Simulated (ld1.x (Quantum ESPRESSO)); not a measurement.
# Platinum: generating and testing an ultrasoft potential, part 2 of 2

Do these settings give a usable potential? It is generated, then checked for transferability, scattering, ghosts and hardness.

ld1.x (Quantum ESPRESSO) 7.5; LDA (PW92), scalar-relativistic. The steps go on from the part before.

**3. Testing the new file in other configurations**

Pt.test.in

```
 &input
   title='Pt', zed=78., rel=1, dft='PW', iswitch=2,
   config='[Xe] 4f14 5d9 6s1 6p0'
 /
 &test
   file_pseudo='Pt.UPF', nconf=10,
   configts(1)='5d9 6s1 6p0',
   configts(2)='5d9 6s0 6p0',
   configts(3)='5d8 6s0 6p0',
   configts(4)='5d7 6s0 6p0',
   configts(5)='5d9 6s0 6p1',
   configts(6)='5d9.5 6s0.5 6p0',
   configts(7)='5d6 6s0 6p0',
   configts(8)='5d8 6s1 6p1',
   configts(9)='5d9 6s1 6p0', lsdts(9)=1,
   configts(10)='5d9 6s0 6p0', lsdts(10)=1
 /
```

Run with:

```console
ld1.x < Pt.test.in > Pt.test.out
```

Pt.test.out, the pseudopotential blocks, each with the warnings that came before it:

```text
     ---------------------- Testing the pseudopotential ----------------------

     Pt
     scalar relativistic calculation

     atomic number is 78.00   valence charge is 10.00
     dft =PW   lsd =0 sic =0 latt =0  beta=0.20 tr2=1.0E-14
     mesh =1277 r(mesh) =  98.81913 xmin = -7.00 dx = 0.01250

     n l     nl             e AE (Ry)        e PS (Ry)    De AE-PS (Ry)
     3 2     5D   1( 9.00)       -0.46858       -0.46858        0.00000
     1 0     6S   1( 1.00)       -0.43818       -0.43818        0.00000
     2 1     6P   1( 0.00)       -0.07033       -0.07033        0.00000

     eps = 5.1E-16  iter =  4

     Etot =  -36806.472162 Ry,  -18403.236081 Ha, -500777.565172 eV
     Etotps =   -52.721974 Ry,     -26.360987 Ha,    -717.319003 eV

     Ekin =      19.200595 Ry,       9.600297 Ha,     261.237398 eV
     Encl =    -134.781110 Ry,     -67.390555 Ha,   -1833.790425 eV
     Ehrt =      50.687136 Ry,      25.343568 Ha,     689.633624 eV
     Ecxc =      -8.494221 Ry,      -4.247111 Ha,    -115.569765 eV
     Epseu=      20.665626 Ry,      10.332813 Ha,     281.170166 eV

     ---------------------- End of pseudopotential test ----------------------

     ---------------------- Testing the pseudopotential ----------------------

     Pt
     scalar relativistic calculation

     atomic number is 78.00   valence charge is 10.00
     dft =PW   lsd =0 sic =0 latt =0  beta=0.20 tr2=1.0E-14
     mesh =1277 r(mesh) =  98.81913 xmin = -7.00 dx = 0.01250

     n l     nl             e AE (Ry)        e PS (Ry)    De AE-PS (Ry)
     3 2     5D   1( 9.00)       -1.07258       -1.07385        0.00127
     1 0     6S   1( 0.00)       -0.97401       -0.97316       -0.00085
     2 1     6P   1( 0.00)       -0.50209       -0.50178       -0.00030

     eps = 6.2E-15  iter =  7

     Etot =  -36805.771211 Ry,  -18402.885606 Ha, -500768.028257 eV
     Etotps =   -52.021166 Ry,     -26.010583 Ha,    -707.784019 eV
     dEtot_ae =       0.700950 Ry
     dEtot_ps =       0.700808 Ry,   Delta E=       0.000142 Ry

     Ekin =      19.420740 Ry,       9.710370 Ha,     264.232628 eV
     Encl =    -128.782924 Ry,     -64.391462 Ha,   -1752.180940 eV
     Ehrt =      44.844221 Ry,      22.422111 Ha,     610.136715 eV
     Ecxc =      -8.054117 Ry,      -4.027058 Ha,    -109.581844 eV
     Epseu=      20.550914 Ry,      10.275457 Ha,     279.609423 eV

     ---------------------- End of pseudopotential test ----------------------

     ---------------------- Testing the pseudopotential ----------------------

     Pt
     scalar relativistic calculation

     atomic number is 78.00   valence charge is 10.00
     dft =PW   lsd =0 sic =0 latt =0  beta=0.20 tr2=1.0E-14
     mesh =1277 r(mesh) =  98.81913 xmin = -7.00 dx = 0.01250

     n l     nl             e AE (Ry)        e PS (Ry)    De AE-PS (Ry)
     3 2     5D   1( 8.00)       -1.92381       -1.91881       -0.00500
     1 0     6S   1( 0.00)       -1.65605       -1.65517       -0.00088
     2 1     6P   1( 0.00)       -1.06928       -1.06954        0.00026

     eps = 1.9E-15  iter =  7

     Etot =  -36804.282165 Ry,  -18402.141082 Ha, -500747.768743 eV
     Etotps =   -50.533194 Ry,     -25.266597 Ha,    -687.539124 eV
     dEtot_ae =       2.189997 Ry
     dEtot_ps =       2.188781 Ry,   Delta E=       0.001216 Ry

     Ekin =      18.148033 Ry,       9.074017 Ha,     246.916571 eV
     Encl =    -119.526699 Ry,     -59.763350 Ha,   -1626.243587 eV
     Ehrt =      37.426207 Ry,      18.713104 Ha,     509.209493 eV
     Ecxc =      -7.261755 Ry,      -3.630878 Ha,     -98.801211 eV
     Epseu=      20.681020 Ry,      10.340510 Ha,     281.379610 eV

     ---------------------- End of pseudopotential test ----------------------

     ---------------------- Testing the pseudopotential ----------------------

     Pt
     scalar relativistic calculation

     atomic number is 78.00   valence charge is 10.00
     dft =PW   lsd =0 sic =0 latt =0  beta=0.20 tr2=1.0E-14
     mesh =1277 r(mesh) =  98.81913 xmin = -7.00 dx = 0.01250

     n l     nl             e AE (Ry)        e PS (Ry)    De AE-PS (Ry)
     3 2     5D   1( 7.00)       -2.87115       -2.85457       -0.01658  !
     1 0     6S   1( 0.00)       -2.40826       -2.40381       -0.00445
     2 1     6P   1( 0.00)       -1.71544       -1.71411       -0.00133

     eps = 2.1E-15  iter =  7

     Etot =  -36801.892392 Ry,  -18400.946196 Ha, -500715.254227 eV
     Etotps =   -48.153470 Ry,     -24.076735 Ha,    -655.161342 eV
     dEtot_ae =       4.579770 Ry
     dEtot_ps =       4.568504 Ry,   Delta E=       0.011266 Ry

     Ekin =      16.598650 Ry,       8.299325 Ha,     225.836136 eV
     Encl =    -108.953133 Ry,     -54.476567 Ha,   -1482.382893 eV
     Ehrt =      30.145167 Ry,      15.072583 Ha,     410.145891 eV
     Ecxc =      -6.388001 Ry,      -3.194000 Ha,     -86.913175 eV
     Epseu=      20.443846 Ry,      10.221923 Ha,     278.152700 eV

     ---------------------- End of pseudopotential test ----------------------

     ---------------------- Testing the pseudopotential ----------------------

     Pt
     scalar relativistic calculation

     atomic number is 78.00   valence charge is 10.00
     dft =PW   lsd =0 sic =0 latt =0  beta=0.20 tr2=1.0E-14
     mesh =1277 r(mesh) =  98.81913 xmin = -7.00 dx = 0.01250

     n l     nl             e AE (Ry)        e PS (Ry)    De AE-PS (Ry)
     3 2     5D   1( 9.00)       -0.61042       -0.61118        0.00076
     1 0     6S   1( 0.00)       -0.54561       -0.54521       -0.00040
     2 1     6P   1( 1.00)       -0.14865       -0.14851       -0.00014

     eps = 4.6E-15  iter = 11

     Etot =  -36806.091245 Ry,  -18403.045623 Ha, -500772.382538 eV
     Etotps =   -52.341072 Ry,     -26.170536 Ha,    -712.136567 eV
     dEtot_ae =       0.380917 Ry
     dEtot_ps =       0.380902 Ry,   Delta E=       0.000015 Ry

     Ekin =      19.526752 Ry,       9.763376 Ha,     265.675001 eV
     Encl =    -133.366606 Ry,     -66.683303 Ha,   -1814.545110 eV
     Ehrt =      49.257425 Ry,      24.628712 Ha,     670.181408 eV
     Ecxc =      -8.314515 Ry,      -4.157258 Ha,    -113.124742 eV
     Epseu=      20.555871 Ry,      10.277936 Ha,     279.676875 eV

     ---------------------- End of pseudopotential test ----------------------

     ---------------------- Testing the pseudopotential ----------------------

     Pt
     scalar relativistic calculation

     atomic number is 78.00   valence charge is 10.00
     dft =PW   lsd =0 sic =0 latt =0  beta=0.20 tr2=1.0E-14
     mesh =1277 r(mesh) =  98.81913 xmin = -7.00 dx = 0.01250

     n l     nl             e AE (Ry)        e PS (Ry)    De AE-PS (Ry)
     3 2     5D   1( 9.50)       -0.40552       -0.40653        0.00101
     1 0     6S   1( 0.50)       -0.40984       -0.40875       -0.00109
     2 1     6P   1( 0.00)       -0.05840       -0.05798       -0.00043

     eps = 2.8E-15  iter =  9

     Etot =  -36806.478694 Ry,  -18403.239347 Ha, -500777.654044 eV
     Etotps =   -52.728918 Ry,     -26.364459 Ha,    -717.413476 eV
     dEtot_ae =      -0.006532 Ry
     dEtot_ps =      -0.006944 Ry,   Delta E=       0.000412 Ry

     Ekin =      19.769954 Ry,       9.884977 Ha,     268.983921 eV
     Encl =    -135.675011 Ry,     -67.837506 Ha,   -1845.952568 eV
     Ehrt =      51.317896 Ry,      25.658948 Ha,     698.215547 eV
     Ecxc =      -8.604088 Ry,      -4.302044 Ha,    -117.064575 eV
     Epseu=      20.462331 Ry,      10.231166 Ha,     278.404200 eV

     ---------------------- End of pseudopotential test ----------------------

     Warning: n=2, l=1 expected 0 nodes, found 1
     ---------------------- Testing the pseudopotential ----------------------

     Pt
     scalar relativistic calculation

     atomic number is 78.00   valence charge is 10.00
     dft =PW   lsd =0 sic =0 latt =0  beta=0.20 tr2=1.0E-14
     mesh =1277 r(mesh) =  98.81913 xmin = -7.00 dx = 0.01250

     n l     nl             e AE (Ry)        e PS (Ry)    De AE-PS (Ry)
     3 2     5D   1( 6.00)       -3.89773       -3.87247       -0.02526  !
     1 0     6S   1( 0.00)       -3.21914       -3.20763       -0.01152  !
     2 1     6P   1( 0.00)       -2.42617       -2.60081        0.17464  !

     eps = 8.4E-17  iter = 12

     Etot =  -36798.514933 Ry,  -18399.257466 Ha, -500669.301557 eV
     Etotps =   -44.796784 Ry,     -22.398392 Ha,    -609.491301 eV
     dEtot_ae =       7.957229 Ry
     dEtot_ps =       7.925190 Ry,   Delta E=       0.032039 Ry

     Ekin =      14.838075 Ry,       7.419037 Ha,     201.882294 eV
     Encl =     -97.059707 Ry,     -48.529853 Ha,   -1320.564585 eV
     Ehrt =      23.248192 Ry,      11.624096 Ha,     316.307772 eV
     Ecxc =      -5.458527 Ry,      -2.729264 Ha,     -74.267049 eV
     Epseu=      19.635182 Ry,       9.817591 Ha,     267.150266 eV

     ---------------------- End of pseudopotential test ----------------------

     ---------------------- Testing the pseudopotential ----------------------

     Pt
     scalar relativistic calculation

     atomic number is 78.00   valence charge is 10.00
     dft =PW   lsd =0 sic =0 latt =0  beta=0.20 tr2=1.0E-14
     mesh =1277 r(mesh) =  98.81913 xmin = -7.00 dx = 0.01250

     n l     nl             e AE (Ry)        e PS (Ry)    De AE-PS (Ry)
     3 2     5D   1( 8.00)       -0.74483       -0.74019       -0.00464
     1 0     6S   1( 1.00)       -0.59992       -0.60066        0.00074
     2 1     6P   1( 1.00)       -0.16827       -0.16861        0.00034

     eps = 2.4E-15  iter = 10

     Etot =  -36805.987018 Ry,  -18402.993509 Ha, -500770.964459 eV
     Etotps =   -52.239058 Ry,     -26.119529 Ha,    -710.748591 eV
     dEtot_ae =       0.485143 Ry
     dEtot_ps =       0.482916 Ry,   Delta E=       0.002227 Ry

     Ekin =      18.297322 Ry,       9.148661 Ha,     248.947741 eV
     Encl =    -131.377885 Ry,     -65.688943 Ha,   -1787.487191 eV
     Ehrt =      48.042706 Ry,      24.021353 Ha,     653.654309 eV
     Ecxc =      -8.091354 Ry,      -4.045677 Ha,    -110.088477 eV
     Epseu=      20.890154 Ry,      10.445077 Ha,     284.225026 eV

     ---------------------- End of pseudopotential test ----------------------

     ---------------------- Testing the pseudopotential ----------------------

     Pt
     scalar relativistic calculation

     atomic number is 78.00   valence charge is 10.00
     dft =PW   lsd =1 sic =0 latt =0  beta=0.20 tr2=1.0E-14
     mesh =1277 r(mesh) =  98.81913 xmin = -7.00 dx = 0.01250

     n l     nl             e AE (Ry)        e PS (Ry)    De AE-PS (Ry)
     3 2     5D   1( 5.00)       -0.49253       -0.50531        0.01277  !
     1 0     6S   1( 1.00)       -0.46415       -0.46583        0.00168
     2 1     6P   1( 0.00)       -0.08484       -0.08479       -0.00005
     3 2     5D   2( 4.00)       -0.43498       -0.41871       -0.01627  !
     1 0     6S   2( 0.00)       -0.40234       -0.39981       -0.00254
     2 1     6P   2( 0.00)       -0.04968       -0.04967       -0.00001

     eps = 8.0E-15  iter = 26

     Etot =  -36806.501838 Ry,  -18403.250919 Ha, -500777.968941 eV
     Etotps =   -52.759983 Ry,     -26.379992 Ha,    -717.836139 eV
     dEtot_ae =      -0.029676 Ry
     dEtot_ps =      -0.038009 Ry,   Delta E=       0.008332 Ry

     Ekin =      19.206797 Ry,       9.603398 Ha,     261.321782 eV
     Encl =    -134.835695 Ry,     -67.417848 Ha,   -1834.533089 eV
     Ehrt =      50.731203 Ry,      25.365602 Ha,     690.233183 eV
     Ecxc =      -8.539646 Ry,      -4.269823 Ha,    -116.187804 eV
     Epseu=      20.677358 Ry,      10.338679 Ha,     281.329789 eV

     ---------------------- End of pseudopotential test ----------------------

     ---------------------- Testing the pseudopotential ----------------------

     Pt
     scalar relativistic calculation

     atomic number is 78.00   valence charge is 10.00
     dft =PW   lsd =1 sic =0 latt =0  beta=0.20 tr2=1.0E-14
     mesh =1277 r(mesh) =  98.81913 xmin = -7.00 dx = 0.01250

     n l     nl             e AE (Ry)        e PS (Ry)    De AE-PS (Ry)
     3 2     5D   1( 5.00)       -1.09151       -1.10495        0.01344  !
     1 0     6S   1( 0.00)       -0.98527       -0.98629        0.00102
     2 1     6P   1( 0.00)       -0.50803       -0.50807        0.00004
     3 2     5D   2( 4.00)       -1.05182       -1.03926       -0.01256  !
     1 0     6S   2( 0.00)       -0.96170       -0.95877       -0.00293
     2 1     6P   2( 0.00)       -0.49558       -0.49502       -0.00056

     eps = 9.6E-15  iter = 33

     Etot =  -36805.781130 Ry,  -18402.890565 Ha, -500768.163209 eV
     Etotps =   -52.037580 Ry,     -26.018790 Ha,    -708.007341 eV
     dEtot_ae =       0.691031 Ry
     dEtot_ps =       0.684395 Ry,   Delta E=       0.006637 Ry

     Ekin =      19.425091 Ry,       9.712545 Ha,     264.291824 eV
     Encl =    -128.799220 Ry,     -64.399610 Ha,   -1752.402657 eV
     Ehrt =      44.850883 Ry,      22.425442 Ha,     610.227356 eV
     Ecxc =      -8.073436 Ry,      -4.036718 Ha,    -109.844694 eV
     Epseu=      20.559102 Ry,      10.279551 Ha,     279.720830 eV

     ---------------------- End of pseudopotential test ----------------------
```

Excitation and ionisation energies from 5d9 6s1 6p0, with the error of the potential. Spin-polarised rows fill open shells by Hund's rule and count from the unpolarised reference. A star marks tests that logged a warning.

| valence configuration | charge | ΔE all-electron (eV) | error AE − PS (meV) |
| --- | --- | --- | --- |
| 5d9 6s0 6p0 | +1 | 9.537 | +1.9 |
| 5d8 6s0 6p0 | +2 | 29.796 | +17 |
| 5d7 6s0 6p0 | +3 | 62.311 | +153 |
| 5d9 6s0 6p1 | 0 | 5.183 | +0.2 |
| 5d9.5 6s0.5 6p0 | 0 | -0.089 | +5.6 |
| 5d6 6s0 6p0 * | +4 | 108.264 | +436 |
| 5d8 6s1 6p1 | 0 | 6.601 | +30 |
| 5d9 6s1 6p0 (spin-polarised) | 0 | -0.404 | +113 |
| 5d9 6s0 6p0 (spin-polarised) | +1 | 9.402 | +90 |

**4. Scattering by logarithmic derivatives**

Taken from the files of the generation run. The phase is arctan(r·u′/u) with u = r·R, unwrapped, with energies in Ry. A pole is an energy at which the radial function vanishes at the test radius. The pseudo phase is shifted by a multiple of π to meet the all-electron one at the reference energy. Levels narrower than the energy grid can be missing from the poles. The last column is the largest difference on the grid between −1 and +1 Ry.

| channel | radius (bohr) | reference (Ry) | poles AE | poles PS | window around the reference with phases within 0.05 rad (Ry) | largest difference near zero (rad) |
| --- | --- | --- | --- | --- | --- | --- |
| s | 3.86 | -0.44 | -0.10, 3.35 | -0.10, 3.35 | the whole range | 0.000 |
| p | 3.86 | -0.07 | 0.73, 4.46 | 0.71, 1.31, 4.49 | below 1.2 | 0.006 |
| d | 3.86 | -0.47 | -0.42, 2.18 | -0.42, 2.18 | below 3.9 | 0.001 |

Phases (rad) along the scan:

```
E (Ry)    p AE    p PS    d AE    d PS
 -2.00   1.375   1.374   1.391   1.391
 -1.52   1.340   1.339   1.364   1.364
 -1.04   1.276   1.275   1.316   1.316
 -0.56   1.108   1.107   0.950   0.950
 -0.08  -0.121  -0.121  -1.864  -1.864
  0.40  -1.419  -1.421  -2.148  -2.148
  0.88  -1.615  -1.621  -3.563  -3.564
  1.36  -1.737  -4.845  -4.458  -4.459
  1.84  -1.941  -5.081  -4.645  -4.645
  2.32  -3.032  -6.163  -4.736  -4.736
  2.80  -4.348  -7.480  -4.812  -4.812
  3.28  -4.562  -7.698  -4.920  -4.923
  3.76  -4.645  -7.782  -5.258  -5.277
  4.24  -4.694  -7.833  -7.134  -7.180
  4.72  -4.732  -7.873  -7.632  -7.643
```

**5. Cutoff and ghost test in a Bessel basis**

This step uses the generator's waves and projectors in a separate script. Basis: spherical Bessel functions vanishing at 20 bohr, q² up to the cutoff; potential fixed at the reference.

All-electron valence levels (Ry): 6s -0.4382, 6p -0.0703, 5d -0.4686. The lowest levels of each channel (Ry) by cutoff; the last column sums, over occupied levels, occupation times the distance from the level at 400 Ry. A positive value at high cutoff is not a bound level.

```
cutoff (Ry)     s #1     s #2     p #1     d #1    f #1  Σ f·Δε (mRy)
          8  -0.4381   0.0126  -0.0703  -0.2841  0.1153        1660.8
         10  -0.4384   0.0126  -0.0703  -0.3866  0.1153         738.2
         12  -0.7690  -0.4376  -0.0703  -0.4399  0.1153         258.4
         15  -1.8601  -0.4381  -0.0703  -0.4612  0.1153          66.6
         18  -2.9877  -0.4381  -0.0703  -0.4680  0.1153           5.3
         21  -3.4222  -0.4381  -0.0703  -0.4682  0.1153           3.4
         25  -3.6775  -0.4382  -0.0703  -0.4683  0.1153           2.9
         30  -3.8597  -0.4382  -0.0703  -0.4685  0.1153           0.9
         35  -3.9250  -0.4382  -0.0703  -0.4685  0.1153           0.4
         40  -3.9468  -0.4382  -0.0703  -0.4686  0.1153           0.3
        400  -3.9578  -0.4382  -0.0703  -0.4686  0.1153           0.0
```

The sum stays within 10 mRy from 18 Ry and within 1 mRy from 30 Ry. The sum leaves out empty levels, which can need more. Ghost test: ghost state, bound below the all-electron valence or empty levels of the same l: s at -53.8 eV.

**6. Summary of results**

This closing draws on all 2 parts.

```
                                                quantity                                                   value
               cutoffs for 10 and 1 mRy, occupied levels                                         18 Ry and 30 Ry
                                            bound ghosts                                          s at -53.85 eV
         largest test error (AE − PS), unpolarised tests  +436 meV, for 5d6 6s0 6p0 (this test logged a warning)
largest phase difference near zero energy, channels read                                               0.006 rad
         lowest eigenvalue of the overlap (Bessel basis)                                               0.480 (p)
               density cutoff estimated by the generator                                                   99 Ry
```

**Reading.** It has a bound ghost (s), a state that the atom doesn't have, and that rules the file out. By total energies transferability is poor: the largest error is 436 meV on 108.3 eV, for 5d6 6s0 6p0. By its cutoff, 18 Ry for the looser tolerance, it is soft on the atom at that tolerance. The slowest occupied level is 5d: taken alone it needs 18 Ry to come within 1 mRy, against 8 Ry for 6s. Near zero energy the phases of the channels with partial waves agree within 0.006 rad. The pseudo curves have a pole with no partner nearby in the atom's: p at 1.31 Ry. At positive energy that is a spurious or a displaced resonance. All of this concerns the isolated atom, not yet a solid.

The calculation behind this took 3 s of wall time on one thread of Arm Neoverse V1. The machine was shared with other jobs.
